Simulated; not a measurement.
**FGeH7Si2: rigid torsion scan in Python**

Wanted for FGeH7Si2: a rigid torsion scan. SMILES: F[SiH2][GeH2][SiH3].

Computed with the Python package of the program. Level of theory: PBE0+D4/def2-SVP.

## Step 1: Starting point

Bond lengths: F1–Si2 1.636 Å, Si2–Ge3 2.297 Å, Ge3–Si4 2.278 Å, Si2–H5 1.484 Å, Si2–H6 1.480 Å, Ge3–H7 1.611 Å, Ge3–H8 1.521 Å, Si4–H9 1.536 Å, Si4–H10 1.417 Å, Si4–H11 1.452 Å. Angles (14 of 18 angles, heavy atoms first): F1–Si2–Ge3 107.1°, Si2–Ge3–Si4 110.7°, F1–Si2–H5 110.4°, F1–Si2–H6 110.2°, Ge3–Si2–H5 109.0°, Ge3–Si2–H6 110.5°, Si2–Ge3–H7 109.0°, Si2–Ge3–H8 110.5°, Si4–Ge3–H7 107.3°, Si4–Ge3–H8 112.4°, Ge3–Si4–H9 104.9°, Ge3–Si4–H10 111.2°, Ge3–Si4–H11 110.8°, H5–Si2–H6 109.5°.

No structure file is read: the coordinates are typed or built in the script.

## Step 2: Script

fgeh7si2.py reads:

```python
# -*- coding: utf-8 -*-
"""Energy of FGeH7Si2 as one group turns about a bond."""

import dft
from ase import Atoms

BASIS_SET = "def2-SVP"
FUNCTIONAL = "pbe0"
VDW = "d4"
FMAX = 0.02

atoms = Atoms(["F", "Si", "Ge", "Si", "H", "H", "H", "H", "H", "H", "H"], positions=[
    (-1.992, 1.6294, 0.4348),
    (-0.3728, 1.7651, 0.6245),
    (0.4768, -0.3658, 0.7346),
    (0.0841, -1.4891, -1.2084),
    (0.2265, 2.4656, -0.538),
    (-0.0637, 2.5119, 1.8644),
    (2.0744, -0.2837, 0.9257),
    (-0.0753, -1.098, 1.9478),
    (-1.4458, -1.5499, -1.3258),
    (0.6005, -0.7823, -2.3227),
    (0.5526, -2.8603, -1.1163),
])

# start the scan from a relaxed geometry
first = (
    dft.Crystal.molecule_from_ase(atoms).calculation()
    .basis(gaussian=BASIS_SET)
    .functional(FUNCTIONAL, dispersion=VDW)
    .accuracy("medium")
    .relax(force_tolerance=FMAX, max_steps=80)
)
atoms.positions = first.run(threads=1, pin="off").report["positions_ang"]

start = atoms.get_dihedral(3, 2, 1, 0)
energies = {}
for turn in range(0, 360, 30):
    turned = atoms.copy()
    turned.set_dihedral(3, 2, 1, 0, start + turn, indices=[0, 1, 4, 5])
    model = (
        dft.Crystal.molecule_from_ase(turned).calculation()
        .basis(gaussian=BASIS_SET)
        .functional(FUNCTIONAL, dispersion=VDW)
        .accuracy("medium")
    )
    energies[round((start + turn) % 360)] = model.run(threads=1, pin="off").report["free_energy_ev"]
floor = min(energies.values())
print("dihedral Si3-Ge2-Si1-F0 (deg)   E - E(min) (eV)")
for angle, e in sorted(energies.items()):
    print(f"{angle:8d} {(e - floor):14.3f}  " + "#" * int(30 * (e - floor) / max(max(energies.values()) - floor, 1e-9)))
```

## Step 3: What the engine is handed

The package turns the script's settings into the engine's input (first run):

```yaml
crystal:
  periodic: [false, false, false]
  atoms:
    - { symbol: F, position_ang: [-1.992, 1.6294, 0.4348] }
    - { symbol: Si, position_ang: [-0.3728, 1.7651, 0.6245] }
    - { symbol: Ge, position_ang: [0.4768, -0.3658, 0.7346] }
    - { symbol: Si, position_ang: [0.0841, -1.4891, -1.2084] }
    - { symbol: H, position_ang: [0.2265, 2.4656, -0.538] }
    - { symbol: H, position_ang: [-0.0637, 2.5119, 1.8644] }
    - { symbol: H, position_ang: [2.0744, -0.2837, 0.9257] }
    - { symbol: H, position_ang: [-0.0753, -1.098, 1.9478] }
    - { symbol: H, position_ang: [-1.4458, -1.5499, -1.3258] }
    - { symbol: H, position_ang: [0.6005, -0.7823, -2.3227] }
    - { symbol: H, position_ang: [0.5526, -2.8603, -1.1163] }
accuracy: medium
basis:
  gaussian:
    orbitals: def2-SVP
hamiltonian:
  xc: pbe0
  dispersion: d4
relax:
  f_tol: 0.02
  max_steps: 80
```

## Step 4: Launch

The run is started by

```console
$ python fgeh7si2.py
```

The program printed:

```text
dihedral Si3-Ge2-Si1-F0 (deg)   E - E(min) (eV)
      26          0.000
      56          0.013  #####
      86          0.044  #################
     116          0.070  ###########################
     146          0.059  #######################
     176          0.040  ################
     206          0.056  ######################
     236          0.075  ##############################
     266          0.055  ######################
     296          0.026  ##########
     326          0.011  ####
     356          0.003  #
```

Run time: 4.3 min. Hardware: 1 thread of Arm Neoverse V2, shared host; peak memory 0.37 GiB.

## Step 5: The relaxation of run 0, step by step

The steps of the relaxation:

| step | E - E(step 1) (eV) | largest force component (eV/Å) |
| --- | --- | --- |
| 1 | 0.0000 | 2.0860 |
| 2 | -0.2440 | 0.4615 |
| 3 | -0.2678 | 0.0993 |
| 4 | -0.2700 | 0.0726 |
| 5 | -0.2708 | 0.0496 |
| 6 | -0.2725 | 0.0133 |
| 7 | -0.2731 | 0.0955 |
| 8 | -0.2737 | 0.0467 |
| 9 | -0.2749 | 0.0339 |
| 10 | -0.2730 | 0.3498 |
| 11 | -0.2713 | 0.3170 |
| 12 | -0.2754 | 0.0155 |
| 13 | -0.2764 | 0.0867 |
| 14 | -0.2763 | 0.1970 |
| 15 | -0.2769 | 0.0809 |
| 16 | -0.2776 | 0.1145 |
| 17 | -0.2778 | 0.1587 |
| 18 | -0.2780 | 0.1688 |
| 19 | -0.2786 | 0.1031 |
| 20 | -0.2792 | 0.0335 |
| 21 | -0.2795 | 0.0201 |
| 22 | -0.2777 | 0.1999 |
| 23 | -0.2771 | 0.2483 |
| 24 | -0.2795 | 0.0122 |
| 25 | -0.2799 | 0.0776 |
| 26 | -0.2798 | 0.0549 |
| 27 | -0.2801 | 0.0308 |
| 28 | -0.2803 | 0.0019 |

Step 1 is the start. Steps 10, 11, 14, 22, 23, 26 were tried and not accepted.

Before: Bond lengths: F1–Si2 1.636 Å, Si2–Ge3 2.297 Å, Ge3–Si4 2.278 Å, Si2–H5 1.484 Å, Si2–H6 1.480 Å, Ge3–H7 1.611 Å, Ge3–H8 1.521 Å, Si4–H9 1.536 Å, Si4–H10 1.417 Å, Si4–H11 1.452 Å. Angles (14 of 18 angles, heavy atoms first): F1–Si2–Ge3 107.1°, Si2–Ge3–Si4 110.7°, F1–Si2–H5 110.4°, F1–Si2–H6 110.2°, Ge3–Si2–H5 109.0°, Ge3–Si2–H6 110.5°, Si2–Ge3–H7 109.0°, Si2–Ge3–H8 110.5°, Si4–Ge3–H7 107.3°, Si4–Ge3–H8 112.4°, Ge3–Si4–H9 104.9°, Ge3–Si4–H10 111.2°, Ge3–Si4–H11 110.8°, H5–Si2–H6 109.5°.

After: Bond lengths: F1–Si2 1.635 Å, Si2–Ge3 2.380 Å, Ge3–Si4 2.383 Å, Si2–H5 1.492 Å, Si2–H6 1.492 Å, Ge3–H7 1.541 Å, Ge3–H8 1.541 Å, Si4–H9 1.493 Å, Si4–H10 1.494 Å, Si4–H11 1.495 Å. Angles (14 of 18 angles, heavy atoms first): F1–Si2–Ge3 106.0°, Si2–Ge3–Si4 105.8°, F1–Si2–H5 107.7°, F1–Si2–H6 107.8°, Ge3–Si2–H5 111.3°, Ge3–Si2–H6 114.1°, Si2–Ge3–H7 110.1°, Si2–Ge3–H8 111.1°, Si4–Ge3–H7 111.0°, Si4–Ge3–H8 110.6°, Ge3–Si4–H9 109.2°, Ge3–Si4–H10 109.1°, Ge3–Si4–H11 111.0°, H5–Si2–H6 109.6°.

Run 0 is this relaxation; the runs after it count from 1.

## Step 6: The engine's runs

One row for each of the 12 runs:

```
run  turn (°)  energy from run 1 (eV)  SCF cycles  CPU time (s)
  1         0                  0.0000          15           5.4
  2        30                  0.0129          15           5.4
  3        60                  0.0437          15           5.4
  4        90                  0.0698          15           5.4
  5       120                  0.0588          15           5.3
  6       150                  0.0400          15           5.3
  7       180                  0.0562          15           5.3
  8       210                  0.0750          15           5.4
  9       240                  0.0554          15           5.4
 10       270                  0.0256          15           5.4
 11       300                  0.0109          15           5.5
 12       330                  0.0034          15           5.4
```

## Step 7: Results

| quantity | value |
| --- | --- |
| runs compared | 12 |
| range of energy | 0.075 eV |
| lowest point, turn (°) | 0 |

In words: The lowest point lies at a turn of 0°, the highest 0.075 eV (7.2 kJ/mol) above it at 210°. The grid can miss the true lowest and highest points, and the rest of the molecule is held rigid. Run 0: The relaxation took 21 moves; the largest shift is 0.769 Å, of atom 1 (F). The scan is rigid and the energies are electronic, in a modest basis. With rigid groups the curve can differ much from the relaxed path, the start wasn't checked as a minimum of this torsion, and equivalent turns needn't return to the same energy.
